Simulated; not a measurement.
## CH8Cl2Si3, SMILES [SiH3][SiH2][SiH](Cl)CCl: a single point from an input written key by key

Program: the program's Python interface.

Input file `input.yaml`:
```yaml
crystal:
  periodic: [false, false, false]
  atoms:
    - { symbol: Si, position_ang: [2.6446, 0.4687, 0.2842] }
    - { symbol: Si, position_ang: [0.8166, -0.6098, -0.582] }
    - { symbol: Si, position_ang: [-0.9965, 0.4, 0.3881] }
    - { symbol: Cl, position_ang: [-1.1395, 2.3761, -0.1449] }
    - { symbol: C, position_ang: [-2.5452, -0.502, -0.0107] }
    - { symbol: Cl, position_ang: [-2.8754, -0.4812, -1.7571] }
    - { symbol: H, position_ang: [2.646, 1.9058, -0.0918] }
    - { symbol: H, position_ang: [2.6378, 0.364, 1.7675] }
    - { symbol: H, position_ang: [3.8995, -0.1518, -0.2177] }
    - { symbol: H, position_ang: [0.7834, -0.5149, -2.0694] }
    - { symbol: H, position_ang: [0.841, -2.0561, -0.2145] }
    - { symbol: H, position_ang: [-0.8043, 0.4033, 1.8644] }
    - { symbol: H, position_ang: [-3.4101, -0.052, 0.4854] }
    - { symbol: H, position_ang: [-2.498, -1.5502, 0.2986] }
basis:
  gaussian: { orbitals: def2-SVP }
correlation:
  method: mp2
output:
  forces: true
```

Script `run_deck.py`:
```python
'''Run CH8Cl2Si3 from an input written out key by key.'''

import dft as az
import numpy as np

session = az.Session.from_deck('input.yaml')
summary = session.plan(threads=1).execute().report

for key in ('converged', 'free_energy_ev', 'reference_energy_ev', 'n_frozen', 'n_occupied', 'n_virtual'):
    print(f'{key:22s} {summary[key]}')
symbols = ['Si', 'Si', 'Si', 'Cl', 'C', 'Cl', 'H', 'H', 'H', 'H', 'H', 'H', 'H', 'H']
parts = summary['correlation']
for name in ('random_phase', 'coupled_cluster', 'perturbative'):
    if name in parts:
        print(f'{name:16s} {parts[name]["energy"]["hartree"]:12.7f} Ha')
if 'second_order' in parts:
    pair = parts['second_order']
    print(f'MP2 same spin {pair["same_spin"]["hartree"]:.7f} Ha, opposite spin {pair["opposite_spin"]["hartree"]:.7f} Ha')

forces = np.array(summary['forces_ev_ang'])
print('largest force', round(float(np.linalg.norm(forces, axis=1).max()), 4), 'eV/A, rms', round(float(np.sqrt((forces ** 2).mean())), 4))
charges = summary['charge_distribution']
dipole = np.array(charges['dipole_moment_e_ang']) * 4.803205
print('dipole (D): {:.3f} {:.3f} {:.3f}, length {:.3f}'.format(*dipole, np.linalg.norm(dipole)))
print('atom  Mulliken   Lowdin')
for symbol, m, l in zip(symbols, charges['mulliken_charges_e'], charges['lowdin_charges_e']):
    print(f'{symbol:4s} {m:9.3f} {l:8.3f}')
```

```console
$ python run_deck.py
converged              True
free_energy_ev         -49755.37230805328
reference_energy_ev    -49736.167456487135
n_frozen               26
n_occupied             [19, 19]
n_virtual              [99, 99]
MP2 same spin -0.1564255 Ha, opposite spin -0.5493398 Ha
largest force 1.1185 eV/A, rms 0.3168
dipole (D): -0.207 -1.316 1.318, length 1.874
atom  Mulliken   Lowdin
Si       0.309    0.255
Si       0.066    0.099
Si       0.567    0.060
Cl      -0.273    0.091
C       -0.250   -0.243
Cl      -0.146    0.184
H       -0.084   -0.076
H       -0.094   -0.080
H       -0.088   -0.082
H       -0.050   -0.059
H       -0.070   -0.064
H       -0.094   -0.089
H        0.104   -0.001
H        0.102    0.004
```

Total energies depend on the basis set; only differences at equal settings carry meaning. The geometry is a force-field or estimated start, not a minimum of this method, and the basis set is short of its limit. The Löwdin charges here are taken after orthogonalising the functions within each atom; they differ from plain Löwdin charges, and their signs can be unphysical. The whole script took 12 s on 1 thread of Arm Neoverse V2 (shared host), peak memory 0.5 GiB.

(Lines on the test bed's own set-up are left out of the output.)
